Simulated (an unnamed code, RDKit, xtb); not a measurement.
# Isomers of C5H5BrO2, a sample narrowed down

A sample of isomers of C5H5BrO2 is drawn. Aim: find which of them has the lowest free energy at 298.15 K, then its properties. The sample is small against all isomers, and the most stable one of this formula need not be in it.

Plan: many cheap relaxations first (GFN2-xTB), then density-functional screening, relaxation at r2SCAN-D4/def2-SVP, vibrations (at GFN2-xTB) and a final energy. The numbers are computed, not measured.

### Step 1. Possible bonding patterns

Isomers were taken from a list of plausible structures; this is a sample, not all of them. That gives 14 candidates.

```tsv
label	SMILES	spin
c034	C=C/C=C(\Br)OC=O	singlet
c076	O=C1CC(Br)=C1CO	singlet
c179	COc1cocc1Br	singlet
c273	O=C(O)[C@@H]1C=C(Br)C1	singlet
c322	C[C@]1(Br)C=C1OC=O	singlet
c400	C=COC(=O)C(=C)Br	singlet
c465	C=C(Br)C(=C)OC=O	singlet
c466	O=C(O)C#CCCBr	singlet
c549	OCc1coc(Br)c1	singlet
c565	O=C1OCC=C1CBr	singlet
c584	CC(=O)/C(C=O)=C/Br	singlet
c591	C=C/C(Br)=C\OC=O	singlet
c615	C=C1[C@@H](Br)[C@H]1OC=O	singlet
c905	C=CC(=O)OC(=C)Br	singlet
```

Candidates are built by distance geometry, with a force field where one applies, in up to four conformers (letters a to d).

### Step 2. First filter: tight binding

All 27 starts are relaxed the same way. One of them, c584a (taken from a list of plausible isomers, embedded by distance geometry and MMFF94), in full:

start.xyz reads:

```xyz
13
c584a
C      1.229899     0.309974     0.080727
C     -0.218536     0.035981     0.514921
C     -0.580430    -1.325368     0.978824
C      0.455982    -2.327733     1.459810
C     -1.889800    -1.637079     0.964523
Br    -2.682961    -3.207000     1.455620
O     -1.063888     0.919323     0.459526
O      1.632533    -2.058388     1.551491
H      1.194109     1.212788    -0.589995
H      1.850467     0.494088     0.930361
H      1.558970    -0.508818    -0.605062
H      0.074943    -3.336252     1.703041
H     -2.592450    -0.919711     0.597041
```

The run is started by

```console
$ xtb start.xyz --gfn 2 --opt
```

Log, shortened:

```text
* xtb version 6.7.1
[...]
          :  # basis functions                  43          :
[...]
          :  # electrons                        44          :
[...]
          :  Hamiltonian                  GFN2-xTB          :
[...]
          :  net charge                          0          :
          :  unpaired electrons                  0          :
[...]
   *** convergence criteria satisfied after 14 iterations ***
[...]
   *** GEOMETRY OPTIMIZATION CONVERGED AFTER 18 ITERATIONS ***
[...]
   *** convergence criteria satisfied after 3 iterations ***
[...]
         ::                     SUMMARY                     ::
         :::::::::::::::::::::::::::::::::::::::::::::::::::::
         :: total energy             -25.405935812177 Eh    ::
         :: gradient norm              0.000803808331 Eh/a0 ::
         :: HOMO-LUMO gap              2.225202248583 eV    ::
         ::.................................................::
         :: SCC energy               -25.672969284676 Eh    ::
         :: -> isotropic ES            0.047302981902 Eh    ::
         :: -> anisotropic ES          0.000694415967 Eh    ::
         :: -> anisotropic XC          0.004299062491 Eh    ::
         :: -> dispersion             -0.010242586137 Eh    ::
         :: repulsion energy           0.267033472499 Eh    ::
         :: add. restraining           0.000000000000 Eh    ::
         :: total charge              -0.000000000000 e     ::
         :::::::::::::::::::::::::::::::::::::::::::::::::::::
[...]
        22        2.0000           -0.4204887             -11.4421 (HOMO)
        23                         -0.3387140              -9.2169 (LUMO)
[...]
     #   Z          covCN         q      C6AA      α(0)
     1   6          3.754    -0.142    23.295     6.882
     2   6          2.824     0.247    22.866     7.835
     3   6          3.003    -0.041    28.993     8.833
     4   6          2.765     0.213    23.487     7.937
     5   6          2.845     0.059    26.663     8.463
     6  35          0.985    -0.081   187.211    22.061
     7   8          0.857    -0.352    20.753     6.108
     8   8          0.856    -0.312    20.001     5.996
     9   1          0.925     0.076     2.016     2.221
    10   1          0.925     0.109     1.705     2.042
    11   1          0.925     0.076     2.025     2.225
    12   1          0.922     0.044     2.395     2.420
    13   1          0.927     0.103     1.756     2.072
[...]
     #   Z sym  total        # sym  WBO       # sym  WBO       # sym  WBO
 ---------------------------------------------------------------------------
     1   6      3.984 --     2      1.025     9      0.979    11      0.956
                            10      0.935
     2   6      3.928 --     7      1.837     1      1.025     3      0.972
     3   6      3.982 --     5      1.735     4      1.053     2      0.972
     4   6      3.927 --     8      1.881     3      1.053    12      0.922
     5   6      3.942 --     3      1.735     6      1.080    13      0.954
     6  35      1.281 --     5      1.080
     7   8      2.080 --     2      1.837
     8   8      2.110 --     4      1.881
     9   1      0.993 --     1      0.979
    10   1      0.988 --     1      0.935
    11   1      0.994 --     1      0.956
    12   1      0.998 --     4      0.922
[...]
molecular dipole:
                 x           y           z       tot (Debye)
 q only:       -0.002      -0.281      -0.436
   full:        0.047      -0.069      -0.541       1.393
molecular quadrupole (traceless):
[...]
          | TOTAL ENERGY              -25.405935812177 Eh   |
          | GRADIENT NORM               0.000803808331 Eh/α |
          | HOMO-LUMO GAP               2.225202248583 eV   |
           -------------------------------------------------
[...]
```

Hardware: 4 threads of Arm Neoverse V1, shared host.

### Step 3. The minima found

27 of the 27 relaxations converged; 1 ended on a minimum already found. 26 distinct structures remain, the lowest 22 here:

```tsv
label	start	SMILES after	spin	energy (kcal/mol)
c565a	drawn	O=C1OCC=C1CBr	singlet	0.0
c179a	drawn	COc1cocc1Br	singlet	8.0
c549a	drawn	OCc1coc(Br)c1	singlet	10.3
c549b	drawn	OCc1coc(Br)c1	singlet	12.3
c273b	drawn	O=C(O)[C@@H]1C=C(Br)C1	singlet	21.4
c273a	drawn	O=C(O)[C@@H]1C=C(Br)C1	singlet	21.9
c905a	drawn	C=CC(=O)OC(=C)Br	singlet	30.6
c400a	drawn	C=COC(=O)C(=C)Br	singlet	30.6
c034a	drawn	C=C/C=C(\Br)OC=O	singlet	30.6
c591a	drawn	C=C/C(Br)=C\OC=O	singlet	30.7
c905b	drawn	C=CC(=O)OC(=C)Br	singlet	31.1
c400c	drawn	C=COC(=O)C(=C)Br	singlet	31.7
c400b	drawn	C=COC(=O)C(=C)Br	singlet	32.1
c465b	drawn	C=C(Br)C(=C)OC=O	singlet	32.5
c466a	drawn	O=C(O)C#CCCBr	singlet	32.5
c465a	drawn	C=C(Br)C(=C)OC=O	singlet	33.1
c400d	drawn	C=COC(=O)C(=C)Br	singlet	33.1
c466b	drawn	O=C(O)C#CCCBr	singlet	33.3
c584a	drawn	CC(=O)/C(C=O)=C/Br	singlet	36.0
c584c	drawn	CC(=O)/C(C=O)=C/Br	singlet	37.9
c584b	drawn	CC(=O)/C(C=O)=C/Br	singlet	38.2
c076b	drawn	O=C1CC(Br)=C1CO	singlet	39.3
```

### Step 4. Second filter: single points

A choice of the minima (the low ones first, few conformers of a pattern, up to a cap) and the lowest that fell apart get a single point at r2SCAN-D4/def2-SVP on the tight-binding geometry, and one at HF/STO-3G for comparison. The lowest singlets are also tried as triplets at the same geometry (label ending in t). The first, c565a:

input.yaml reads:

```yaml
crystal:
  periodic: [false, false, false]
  atoms:
    - {symbol: C, position_ang: [0.145518, -0.046922, 0.387435]}
    - {symbol: C, position_ang: [-0.728711, -1.045795, -1.452759]}
    - {symbol: C, position_ang: [-0.178220, -2.100775, -0.553532]}
    - {symbol: C, position_ang: [0.337005, -1.520982, 0.528510]}
    - {symbol: C, position_ang: [1.003425, -2.068524, 1.730386]}
    - {symbol: Br, position_ang: [1.143881, -4.008021, 1.688377]}
    - {symbol: O, position_ang: [0.473045, 0.815178, 1.151269]}
    - {symbol: O, position_ang: [-0.480766, 0.176191, -0.785493]}
    - {symbol: H, position_ang: [-1.807092, -1.153262, -1.615065]}
    - {symbol: H, position_ang: [-0.233577, -1.027445, -2.430196]}
    - {symbol: H, position_ang: [-0.221110, -3.145796, -0.797807]}
    - {symbol: H, position_ang: [2.017474, -1.675221, 1.820624]}
    - {symbol: H, position_ang: [0.446160, -1.807346, 2.631588]}
basis:
  gaussian:
    orbitals: def2-SVP
hamiltonian:
  xc: r2scan
  dispersion: d4
scf:
  lower_state_search: off
```

The run is started by

```console
$ dft run input.yaml --threads 4 --pin off --max-ram 7830MiB --events-out events.jsonl --progress --plain --runs-dir runs
```

Log, shortened:

```text
Warning: RAYON_NUM_THREADS=4 ignored (pool sized by the plan → 4); use --threads N
Functional definition: r2SCAN
  name "r2SCAN"
[...]
1711 factors; their error is unknown
[...]
mean field -79385.93246325 eV, -2917.3792083066 hartree, gradient 6.8e-6 eV, S^2 0.000000; 0 other end points of the search recorded, 0 dependent functions left out
reference -79385.93247215 eV, -2917.3792086337 hartree; 43, 43 occupied and 112, 112 virtual orbitals, 1711 factors
Total energy: -79386.02685249 eV, -2917.3826770473 hartree
Checks for a lower state left out: stability, starts, cluster_reference, orbital_swaps, neighbouring_geometries, increment
```

It took 2.3 s on 4 threads of Arm Neoverse V1, shared host; peak memory 0.22 GiB.

Relative energies in kcal/mol, each column from its lowest structure that stays in one piece:

```tsv
label	SMILES	spin	GFN2-xTB	HF/STO-3G	r2SCAN-D4/def2-SVP
c565a	O=C1OCC=C1CBr	singlet	0.0	0.0	0.0
c273b	O=C(O)[C@@H]1C=C(Br)C1	singlet	21.4	31.9	20.2
c273a	O=C(O)[C@@H]1C=C(Br)C1	singlet	21.9	32.1	20.7
c549a	OCc1coc(Br)c1	singlet	10.3	12.0	26.2
c549b	OCc1coc(Br)c1	singlet	12.3	13.1	26.9
c179a	COc1cocc1Br	singlet	8.0	8.5	31.1
c565at	O=C1OCC=C1CBr	triplet	–	–	90.8
c273bt	O=C(O)[C@@H]1C=C(Br)C1	triplet	–	–	109.4
```

### Step 5. Refinement at r2SCAN-D4/def2-SVP

3 candidates are relaxed at r2SCAN-D4/def2-SVP (chosen among the lowest in one piece, one conformer a pattern). The first, c565a:

Changes to input.yaml since step 4:

```diff
@@ -24 +24,3 @@
   lower_state_search: off
+relax:
+  f_tol: 0.006
```

The run is started by

```console
$ dft run input.yaml --threads 4 --pin off --max-ram 7830MiB --events-out events.jsonl --progress --plain --runs-dir runs
```

Log, shortened:

```text
Warning: RAYON_NUM_THREADS=4 ignored (pool sized by the plan → 4); use --threads N
[...]
[... 2 set-up lines as earlier in the session ...]
[...]
1711 factors; their error is unknown
[...]
mean field -79385.93246188 eV, -2917.3792082563 hartree, gradient 5.4e-6 eV, S^2 0.000000; 0 other end points of the search recorded, 0 dependent functions left out
[...]
reference -79385.93247078 eV, -2917.3792085833 hartree; 43, 43 occupied and 112, 112 virtual orbitals, 1711 factors
relax step   1: F+E_penalty+E_count = -79386.02684222 eV  Δ(F+E_penalty+E_count) = +0.000e0 eV  max|allowed force component| = 6.822e-1 eV/Å  Δτ_max = 0.0000 Å  (20 SCF iters, accepted)
[...]
relax step   5: F+E_penalty+E_count = -79386.05805105 eV  Δ(F+E_penalty+E_count) = -6.687e-5 eV  max|allowed force component| = 2.186e-2 eV/Å  Δτ_max = 0.0033 Å  (24 SCF iters, accepted)
[...]
Atom 4 at     1.002654    -2.072604     1.728393 Å, force     0.000968    -0.003093    -0.000927 eV/Å
Atom 5 at     1.161110    -4.014606     1.722870 Å, force    -0.000079    -0.000546     0.000757 eV/Å
Atom 6 at     0.481235     0.809864     1.167711 Å, force     0.000322     0.002650    -0.000285 eV/Å
Atom 7 at    -0.482611     0.189036    -0.787000 Å, force     0.002104    -0.001594     0.002963 eV/Å
Atom 8 at    -1.820428    -1.140802    -1.632062 Å, force    -0.001138    -0.000083    -0.000609 eV/Å
Atom 9 at    -0.241814    -1.013995    -2.450400 Å, force     0.000011    -0.000016    -0.001544 eV/Å
Atom 10 at    -0.218979    -3.173987    -0.799781 Å, force     0.000026    -0.001573     0.000075 eV/Å
Atom 11 at     2.020601    -1.666689     1.825945 Å, force     0.001373    -0.000179     0.000560 eV/Å
Atom 12 at     0.449041    -1.797324     2.638481 Å, force    -0.000476    -0.000468     0.001332 eV/Å
Dipole moment:    -0.190586    -0.499315    -0.442884 e Å
Checks for a lower state left out: stability, starts, cluster_reference, orbital_swaps, neighbouring_geometries, increment
```

Wall time 17 s (4 threads of Arm Neoverse V1, shared host); peak memory 0.23 GiB.

Energy change by step (eV): 0.0000, -0.0263, -0.0307, -0.0311, -0.0312, -0.0312.

After the run. Bond lengths: C2–C3 1.494 Å, C1–C4 1.491 Å, C3–C4 1.342 Å, C4–C5 1.483 Å, C5–Br6 1.948 Å, C1–O7 1.201 Å, C1–O8 1.368 Å, C2–O8 1.422 Å, C2–H9 1.105 Å, C2–H10 1.105 Å, C3–H11 1.092 Å, C5–H12 1.100 Å, C5–H13 1.100 Å. Some angles: C2–C3–C4 108.6°, C3–C2–O8 105.7°, C1–C4–C3 108.2°, C1–C4–C5 118.9°, C3–C4–C5 132.9°, C4–C1–O7 128.8°, C4–C1–O8 107.6°, O7–C1–O8 123.6°, C4–C5–Br6 113.5°, C1–O8–C2 109.9°.

### Step 6. Ranking at r2SCAN-D4/def2-SVP

```tsv
label	spin	r2SCAN-D4/def2-SVP (kcal/mol)	r2SCAN-D4/def2-SVP, relaxed (kcal/mol)	time
c565a	singlet	0.0	0.0	17 s
c273b	singlet	20.2	19.8	48 s
c549a	singlet	26.2	24.5	41 s
```

c565a: Bond lengths: C2–C3 1.494 Å, C1–C4 1.491 Å, C3–C4 1.342 Å, C4–C5 1.483 Å, C5–Br6 1.948 Å, C1–O7 1.201 Å, C1–O8 1.368 Å, C2–O8 1.422 Å, C2–H9 1.105 Å, C2–H10 1.105 Å, C3–H11 1.092 Å, C5–H12 1.100 Å, C5–H13 1.100 Å. Some angles: C2–C3–C4 108.6°, C3–C2–O8 105.7°, C1–C4–C3 108.2°, C1–C4–C5 118.9°, C3–C4–C5 132.9°, C4–C1–O7 128.8°, C4–C1–O8 107.6°, O7–C1–O8 123.6°, C4–C5–Br6 113.5°, C1–O8–C2 109.9°.

c273b: Bond lengths: C1–C2 1.511 Å, C2–C3 1.529 Å, C3–C4 1.344 Å, C2–C5 1.559 Å, C4–C5 1.507 Å, C4–Br6 1.871 Å, C1–O7 1.207 Å, C1–O8 1.349 Å, O8–H9 0.974 Å, C2–H10 1.105 Å, C3–H11 1.091 Å, C5–H12 1.102 Å, C5–H13 1.100 Å. Some angles: C1–C2–C3 113.9°, C1–C2–C5 115.5°, C3–C2–C5 87.3°, C2–C1–O7 126.3°, C2–C1–O8 110.6°, O7–C1–O8 123.1°, C2–C3–C4 91.5°, C3–C4–C5 96.6°, C3–C4–Br6 133.2°, C5–C4–Br6 130.2°.

c549a: Bond lengths: C1–C2 1.500 Å, C2–C3 1.370 Å, C2–C5 1.437 Å, C4–C5 1.369 Å, C4–Br6 1.858 Å, C1–O7 1.409 Å, C3–O8 1.366 Å, C4–O8 1.348 Å, O7–H9 0.967 Å, C1–H10 1.110 Å, C1–H11 1.104 Å, C3–H12 1.087 Å, C5–H13 1.088 Å. Some angles: C1–C2–C3 125.6°, C1–C2–C5 128.3°, C3–C2–C5 106.1°, C2–C1–O7 112.4°, C2–C3–O8 110.4°, C2–C5–C4 105.3°, C5–C4–Br6 131.5°, C5–C4–O8 111.6°, Br6–C4–O8 117.0°, C3–O8–C4 106.7°.

(Part 1 of 2 ends here.)
